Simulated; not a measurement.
# BRu5: one candidate of a structure search, part 3 of 3

Aim: relax a trial structure of BRu5 and see where it ends.

DFT PBE, scalar-relativistic, plane waves, PAW. The steps go on from the part before.

## (5) Full relaxation

The end of the coarse run is made exact in the group found at a tolerance of 0.06 Å and reduced to its primitive cell.

input.yaml reads:

```yaml
crystal:
  lattice:
    - [0.0, 3.5017318583, 3.5017318583]
    - [3.5017318583, 0.0, 3.5017318583]
    - [3.5017318583, 3.5017318583, 0.0]
  atoms:
    - { symbol: B, position: [0.0, 0.0, 0.0] }
    - { symbol: Ru, position: [0.3746183026, 0.3746183026, 0.8761450922], spin: 0.41 }
    - { symbol: Ru, position: [0.3746183026, 0.8761450922, 0.3746183026], spin: 0.41 }
    - { symbol: Ru, position: [0.8761450922, 0.3746183026, 0.3746183026], spin: 0.41 }
    - { symbol: Ru, position: [0.3746183026, 0.3746183026, 0.3746183026], spin: 0.41 }
    - { symbol: Ru, position: [0.75, 0.75, 0.75], spin: 0.79 }
basis:
  ecutwfc: 420
kpoints:
  mp_grid: { grid: [10, 10, 10] }
hamiltonian:
  xc: pbe
scf:
  occupations: { method: gaussian, width: 0.1 }
output:
  forces: true
  stress: true
  eigenvalues: true
  populations: true
magnetization:
  spin_polarized: true
relax:
  adjacent_minimum: "off"
  f_tol: 0.01
  max_steps: 80
  cell: { stress_tol: 0.05 }
```

Started as:

```
dft run input.yaml --threads 1 --pin off --max-ram 2560MiB --backend cpu --events-out ev --progress --plain --runs-dir out
```

What it wrote:

```text
Warning: RAYON_NUM_THREADS=1 ignored (pool sized by the plan → 1); use --threads N
Engine: dft, x86_64-unknown-linux-gnu
Pseudopotentials: kind: paw
Pseudopotential: B, paw, valence charge 3, recommended cutoff 420 eV (normal), B.paw
Pseudopotential: Ru, paw, valence charge 16, recommended cutoff 420 eV (normal), Ru.paw
Functional definition: PBE
  parameter kappa = 0.804
  parameter beta = 0.06672455060314922
  exchange = pbe_x(kappa = kappa, mu = beta*pi^2/3)
  correlation = pbe_c(beta = beta)
Crystal: 6 atoms, lattice volume = 85.877 Å³
Basis set: ecut = 420 eV, 1687 PW (Γ), exchange–correlation on 72×72×72 points (8 copies of the dense FFT grid, shifted against one another)
Bands: 52, of which v1, the nominal top of the filled ones, is band 42 counted from 1 (41 counted from 0)
Symmetry: 24 space group operations
Space group: F-43m (ITA 216), of the structure as read, at distance tolerance 4.4e-5 Å
Magnetic group: BNS 216.74 (UNI 1576), of the structure as read, at distance tolerance 4.4e-5 Å
k-points: 47 of 1000 (time reversal used)
Non-local potential: B, projectors of the file, l = 0: 2, l = 1: 2, l = 2: 1
Non-local potential: Ru, projectors of the file, l = 0: 3, l = 1: 2, l = 2: 2, l = 3: 1
PAW form: soft (Blöchl's): semilocal exchange-correlation on the pseudo side does not see the compensation charge
PAW one-centre angular grid: B, 110 points (default); XC on 64 Gauss nodes
PAW one-centre angular grid: Ru, 590 points (default); XC on 64 Gauss nodes
Initial density: superposition of atomic densities (chi_scale 0.1, normalization cell)
Starting moments: Σ|m| = 2.43 μB on 5 of 6 sites
Initial wavefunctions: pseudopotential atomic-orbital guess
Functional: x = pbe(κ = 0.804, μ = 0.2195149727645171), c = pbe(β = 0.06672455060314922)
SCF iter   1: F=—  HF=-29546.089080 eV  |F-HF|=—  |Δ(HF+E_count)|=         —  Δρ=4.78e-2 (↑4.78e-2 ↓4.78e-2)  dr2=7.78e0  dr2_m=3.77e-2  M=1.977 μB ∫|m|=1.978 μB  β_m=0.30  ethr=3.10e-3  ⟨swp⟩=5.6  Hψ=15537  notcnv=0
Mixer restart at iter 1: flushing history
preconditioner: auto → Kerker (q_TF=auto, 2.713 Å⁻¹)  [metal: Δε(μ)=0.005 eV  Ē_g=5.391 eV  σ=0.100 eV  W_gap=0.03  n_scr=26 (ndim 8)  ℏωp=26.3 eV  f_vac=0.000  D(μ)=8.87/eV (n_scr^D=112)]
spin=Collinear: Kerker preconditioning applied to the charge; magnetization (m = ρ↑ − ρ↓) channel mixes plain (no charge-response kernel on spin).
SCF iter   2: F=—  HF=-29543.101805 eV  |F-HF|=—  |Δ(HF+E_count)|=    2.99e0  Δρ=3.11e-2 (↑3.04e-2 ↓3.11e-2)  dr2=3.01e0  dr2_m=2.06e-2  M=1.945 μB ∫|m|=1.948 μB  β_m=0.54  ethr=3.10e-3  ⟨swp⟩=3.0  Hψ=8384  notcnv=0  defer=145
SCF iter   3: F=—  HF=-29541.816266 eV  |F-HF|=—  |Δ(HF+E_count)|=    1.29e0  Δρ=7.58e-3 (↑7.58e-3 ↓7.47e-3)  dr2=1.84e-1  dr2_m=1.84e-3  M=1.825 μB ∫|m|=1.839 μB  β_m=0.77  ethr=3.10e-3  ⟨swp⟩=2.0  Hψ=7657  notcnv=0  defer=145
SCF iter   4: F=—  HF=-29541.852780 eV  |F-HF|=—  |Δ(HF+E_count)|=         —  Δρ=1.12e-2 (↑1.12e-2 ↓1.01e-2)  dr2=8.08e-3  dr2_m=8.76e-2  M=0.882 μB ∫|m|=0.920 μB  β_m=1.00  ethr=2.21e-4  ⟨swp⟩=2.4  Hψ=8004  notcnv=0  defer=136
Mixer restart at iter 4: flushing history
SCF iter   5: F=—  HF=-29541.821266 eV  |F-HF|=—  |Δ(HF+E_count)|=   3.15e-2  Δρ=1.91e-3 (↑1.91e-3 ↓1.18e-3)  dr2=6.59e-3  dr2_m=9.95e-4  M=0.833 μB ∫|m|=0.853 μB  β_m=0.77  ethr=6.02e-5  ⟨swp⟩=1.7  Hψ=5854  notcnv=0  defer=136
SCF iter   6: F=—  HF=-29541.824469 eV  |F-HF|=—  |Δ(HF+E_count)|=   3.20e-3  Δρ=1.17e-3 (↑1.17e-3 ↓9.70e-4)  dr2=8.38e-4  dr2_m=8.08e-4  M=0.776 μB ∫|m|=0.796 μB  β_m=0.89  ethr=7.93e-6  ⟨swp⟩=2.0  Hψ=8211  notcnv=0  defer=136
SCF iter   7: F=—  HF=-29541.824436 eV  |F-HF|=—  |Δ(HF+E_count)|=   3.31e-5  Δρ=6.82e-4 (↑6.80e-4 ↓6.82e-4)  dr2=3.34e-5  dr2_m=3.54e-4  M=0.709 μB ∫|m|=0.728 μB  β_m=0.94  ethr=1.01e-6  ⟨swp⟩=2.0  Hψ=7351  notcnv=0  defer=136
SCF iter   8: F=—  HF=-29541.824554 eV  |F-HF|=—  |Δ(HF+E_count)|=   1.19e-4  Δρ=4.56e-4 (↑4.56e-4 ↓3.42e-4)  dr2=5.91e-5  dr2_m=1.21e-4  M=0.654 μB ∫|m|=0.673 μB  β_m=0.97  ethr=4.02e-8  ⟨swp⟩=2.0  Hψ=8918  notcnv=0  defer=136
SCF iter   9: F=—  HF=-29541.824517 eV  |F-HF|=—  |Δ(HF+E_count)|=   3.71e-5  Δρ=2.71e-4 (↑9.91e-5 ↓2.71e-4)  dr2=8.91e-5  dr2_m=1.97e-5  M=0.609 μB ∫|m|=0.626 μB  β_m=0.99  ethr=4.02e-8  ⟨swp⟩=2.1  Hψ=8845  notcnv=0  defer=136
SCF iter  10: F=—  HF=-29541.824567 eV  |F-HF|=—  |Δ(HF+E_count)|=   4.97e-5  Δρ=1.67e-4 (↑6.78e-5 ↓1.67e-4)  dr2=2.32e-5  dr2_m=1.04e-5  M=0.580 μB ∫|m|=0.597 μB  β_m=0.99  ethr=4.02e-8  ⟨swp⟩=2.0  Hψ=8154  notcnv=0  defer=136
SCF iter  11: F=—  HF=-29541.824563 eV  |F-HF|=—  |Δ(HF+E_count)|=   3.57e-6  Δρ=1.17e-4 (↑1.17e-4 ↓6.17e-5)  dr2=2.24e-5  dr2_m=4.04e-6  M=0.577 μB ∫|m|=0.594 μB  β_m=1.00  ethr=2.79e-8  ⟨swp⟩=2.0  Hψ=8093  notcnv=0  defer=136
SCF iter  12: F=—  HF=-29541.824571 eV  |F-HF|=—  |Δ(HF+E_count)|=   7.59e-6  Δρ=4.81e-5 (↑4.81e-5 ↓3.55e-5)  dr2=1.15e-6  dr2_m=1.25e-6  M=0.570 μB ∫|m|=0.586 μB  β_m=1.00  ethr=2.70e-8  ⟨swp⟩=2.1  Hψ=6753  notcnv=0  defer=136
SCF iter  13: F=—  HF=-29541.824572 eV  |F-HF|=—  |Δ(HF+E_count)|=   5.34e-7  Δρ=7.88e-6 (↑6.71e-6 ↓7.88e-6)  dr2=1.09e-8  dr2_m=4.06e-8  M=0.562 μB ∫|m|=0.578 μB  β_m=1.00  ethr=1.38e-9  ⟨swp⟩=2.0  Hψ=8516  notcnv=0  defer=136
SCF iter  14: F=—  HF=-29541.824572 eV  |F-HF|=—  |Δ(HF+E_count)|=   1.47e-8  Δρ=1.53e-6 (↑8.85e-7 ↓1.53e-6)  dr2=2.01e-9  dr2_m=1.02e-9  M=0.560 μB ∫|m|=0.576 μB  β_m=1.00  ethr=1.32e-11  ⟨swp⟩=2.5  Hψ=9208  notcnv=0  defer=136
SCF iter  15: F=-29541.824572 eV  HF=-29541.824572 eV  |F-HF|=7.28e-12  |Δ(HF+E_count)|=  7.68e-10  Δρ=1.25e-7 (↑1.10e-7 ↓1.25e-7)  dr2=2.09e-11  dr2_m=6.29e-12  M=0.560 μB ∫|m|=0.576 μB  ethr=2.42e-12  ⟨swp⟩=6.8  Hψ=15740  notcnv=0
SCF 1 converged in 15 iterations: F = -29541.824572 eV  dr2 = 2.09e-11
relax step   1: F+E_penalty+E_count = -29541.82457158 eV  Δ(F+E_penalty+E_count) = +0.000e0 eV  max|allowed force component| = 4.998e-2 eV/Å  Δτ_max = 0.0000 Å  P = +0.853 GPa  Ω = 85.877 Å³  (15 SCF iters, dr2 threshold 1.00e-7 eV, accepted)
[... 20 lines left out ...]
relax step   2: F+E_penalty+E_count = -29541.82502552 eV  Δ(F+E_penalty+E_count) = -4.539e-4 eV  max|allowed force component| = 5.954e-3 eV/Å  Δτ_max = 0.0016 Å  P = -0.579 GPa  Ω = 86.427 Å³  energy of the carried Pulay correction = -2.997e-4 eV  (12 SCF iters, dr2 threshold 6.00e-7 eV, accepted)
[... 16 lines left out ...]
relax step   3: F+E_penalty+E_count = -29541.82553914 eV  Δ(F+E_penalty+E_count) = -5.136e-4 eV  max|allowed force component| = 7.390e-3 eV/Å  Δτ_max = 0.0001 Å  P = -0.029 GPa  Ω = 86.215 Å³  energy of the carried Pulay correction = -1.842e-4 eV  (11 SCF iters, dr2 threshold 6.00e-7 eV, accepted)
[... 18 lines left out ...]
relax step   4: F+E_penalty+E_count = -29541.82571401 eV  Δ(F+E_penalty+E_count) = -1.749e-4 eV  max|allowed force component| = 7.420e-3 eV/Å  Δτ_max = 0.0000 Å  P = -0.031 GPa  Ω = 86.215 Å³  stress off target by 3.06e-2 GPa  SCF on the basis re-selected at this cell (its energy is not comparable with the rows above)  (12 SCF iters)
basis re-selected at this cell: Δ(F+E_penalty+E_count) = -1.749e-4 eV, ΔP = -0.001 GPa vs the last step (what re-selecting the basis moved, of the pressure what is left beyond the Pulay correction that the steps carried, after the strain that the cell walked since its last selection, with what the two solves' SCF thresholds leave and, on support functions, any second-order correction that the steps lacked; it is no measure of the basis error at this ecutwfc). This SCF's stress stands 3.06e-2 GPa from its target on what of the cell is left free (relax.cell.stress_tol is 5.00e-2 GPa) and its largest allowed force component is 7.42e-3 eV/Å (relax.f_tol is 1.00e-2 eV/Å): within both
SCF converged after 12 iterations
Magnetization: 0.6359 μB (41.8179 up, 41.1821 down)
Absolute magnetization: 0.6523 μB (∫|ρ↑−ρ↓|, with the PAW one-centre terms)
Spin contamination: 0.0221 ħ² per cell (⟨S²⟩ above its minimum at these occupations)
Per-site moments (μB) at R_I (Å): [(0.014602745692825634, 1.199024740321219), (0.058057392780787094, 1.0205860067768677), (0.05805739278078731, 1.0205860067768677), (0.058057392780787094, 1.0205860067768677), (0.05805739278078723, 1.0205860067768677), (0.3614952964967799, 1.1994809147562542)]
Free energy (F): -29541.825714 eV
Harris-Foulkes:  -29541.825714 eV  (|F-HF|=1.46e-11)
Internal energy: -29541.771492 eV  (E = F + TS)
E sigma→0 (E₀):  -29541.798603 eV
Entropy (-TS):   -0.054222 eV (-9.037 meV/atom)
Fermi energy:    19.174445 eV
--- Per-component energies (eV) ---
  E_band       = -573.991096
  E_kinetic    = 2612.277194
  E_local      = -8339.118254  (includes V_loc(G=0)·N_el)
  E_nonlocal   = 1737.554040
  E_hartree    = 2878.513436
  E_xc         = -978.078414
  E_vxc        = -1225.229037  (∫ρ·V_xc dr)
  E_paw        = -17385.905497  (= ΣΔE_a)
  E_vpaw       = -1116.501056  (= ΣTr[D̂ρ^β])
  E_aug_tail   = -0.000826  (compensation charges beyond the density's cutoff)
  E_ewald      = -10067.013170
  E_smearing   = -0.054222  (= −TS)
  E_closure    = 0.000000  (closes the sum)
  Σ components = -29541.825714   (vs F -29541.825714, Δ=0.00e0)
--- Forces (eV/Å), atoms counted from 1 ---
  atom   1  B     -0.00000000    -0.00000000     0.00000000
  atom   2  Ru    -0.00742016    -0.00742016     0.00742016
  atom   3  Ru    -0.00742016     0.00742016    -0.00742016
  atom   4  Ru     0.00742016    -0.00742016    -0.00742016
  atom   5  Ru     0.00742016     0.00742016     0.00742016
  atom   6  Ru    -0.00000000    -0.00000000    -0.00000000
  max |Σ_I F_I| component: 8.99e-17 eV/Å
--- Stress (GPa, compression-positive) ---
       -0.030637       0.000000       0.000000
        0.000000      -0.030637       0.000000
        0.000000       0.000000      -0.030637
  P = ⅓ Tr σ = -0.0306 GPa (-0.306 kbar)
--- Band table (eV; the first three rows and the last of 94) ---
  k-point 0 ↑: bands = ["-54.1378", "-53.8324", "-53.8324", "-53.8324", "-53.7711", "-25.4027", "-24.4322", "-24.4322", "-24.4322", "-24.0851", "-24.0851", "-23.7502", "-23.7502", "-23.7502", "-23.4528", "-23.4528", "-23.4528", "-23.4023", "-23.4023", "-23.4023", "10.3171", "11.1470", "13.2028", "13.2028", "13.2028", "14.2090", "14.2090", "14.2090", "14.5342", "14.5342", "16.8915", "16.8915", "17.0029", "17.0029", "17.0029", "18.0552", "19.0189", "19.0189", "19.0189", "19.2521", "19.2521", "19.2521", "19.6013", "19.6013", "21.1196", "21.1196", "21.1196", "22.1936", "22.1936", "22.1936", "23.1638", "24.2602"]
[... 3 lines left out ...]
--- Relaxed structure (3 steps of the walk, 3 accepted, 1 SCFs on fresh bases) ---
  F+E_penalty+E_count = -29541.82571401 eV   max|allowed force component| = 7.420e-3 eV/Å   (the final SCF, on the basis selected at the relaxed cell)
  cell:  # Å, volume = 86.2146 Å³
    - [-3.5412835628624355e-33, 3.506309073898823, 3.506309073898823]
    - [3.506309073898823, -4.662265410099465e-33, 3.506309073898823]
    - [3.506309073898823, 3.506309073898823, -3.8215290246716924e-33]
  atoms:
    - { symbol: B, position: [-7.9017309329531e-21, 2.0963775944558375e-21, 8.546770192786084e-21] }
    - { symbol: Ru, position: [0.37473848693127204, 0.37473848693127204, 0.8757845392061836] }
    - { symbol: Ru, position: [0.37473848693127204, 0.8757845392061836, 0.374738486931272] }
    - { symbol: Ru, position: [0.8757845392061836, 0.37473848693127204, 0.374738486931272] }
    - { symbol: Ru, position: [0.37473848693127204, 0.37473848693127204, 0.37473848693127204] }
    - { symbol: Ru, position: [0.75, 0.75, 0.75] }
--- Löwdin populations: 6 sites ---
  site symbol       q [e]    m [muB]
     0      B      3.5494     0.0190
     1     Ru     15.8332     0.0615
     2     Ru     15.8332     0.0615
     3     Ru     15.8332     0.0615
     4     Ru     15.8332     0.0615
     5     Ru     15.7600     0.3740
  spilling = 0.004309 (of n_electrons = 83.000000)
```

Wall time 3.9 min (1 thread of Intel Xeon at 2.70GHz, shared host); peak memory 0.6 GiB.

Relaxation path:

| step | E - E(step 1) (eV/cell) | largest force component (eV/Å) | pressure (GPa) | volume (Å³) |
| --- | --- | --- | --- | --- |
| 1 | 0.0000 | 0.0500 | 0.85 | 85.88 |
| 2 | -0.0005 | 0.0060 | -0.58 | 86.43 |
| 3 | -0.0010 | 0.0074 | -0.03 | 86.21 |
| 4 | -0.0011 | 0.0074 | -0.03 | 86.21 |

Step 1 is the start. Step 4 repeats the geometry before it on a plane-wave basis chosen anew for that cell, so its energy need not be comparable with the rows above.

Lengths and angles in the start's conventional setting:

|  | before | after | change |
| --- | --- | --- | --- |
| a (Å) | 7.003 | 7.013 | +0.1 % |
| b (Å) | 7.003 | 7.013 | +0.1 % |
| c (Å) | 7.003 | 7.013 | +0.1 % |
| volume (Å³/atom) | 14.31 | 14.37 | +0.4 % |
| shortest distance (Å) | 2.469 | 2.474 | +0.2 % |
| space group (0.01 Å) | F-43m | F-43m | same |

Forces and stress were held to the start's 24 operations: a distortion of lower symmetry was not tested.

By site:

```tsv
atom	moment in the atom's sphere (μB)	Löwdin electrons
B1	0.01	3.55
Ru2	0.06	15.83
Ru3	0.06	15.83
Ru4	0.06	15.83
Ru5	0.06	15.83
Ru6	0.36	15.76
```

The Löwdin counts miss 0.36 of the 83 electrons, which the atomic orbitals do not span, so they are no charges.

## (6) Summary of results

What follows sums up all 3 parts. Changes of volume or cell count from the first structure of part 1.

| quantity | value |
| --- | --- |
| symmetry at the end (tolerance 0.05 Å) | space group F-43m (No. 216) |
| conventional cell | a = 7.013 Å, b = 7.013 Å, c = 7.013 Å, α = 90.00°, β = 90.00°, γ = 90.00° |
| volume | 14.37 Å³/atom |
| energy over the elements | +1.26 eV/atom |
| gap on the mesh | none (metal) |
| total moment | 0.64 μB/cell |

In words: The space group F-43m (No. 216) is kept, and the volume per atom grows by 19.4 % from the first guess. The formation energy is positive, so the separate elements lie lower. No finished test with a distortion of lower symmetry is shown, so the end may be a saddle point. Other magnetic orders were not searched.
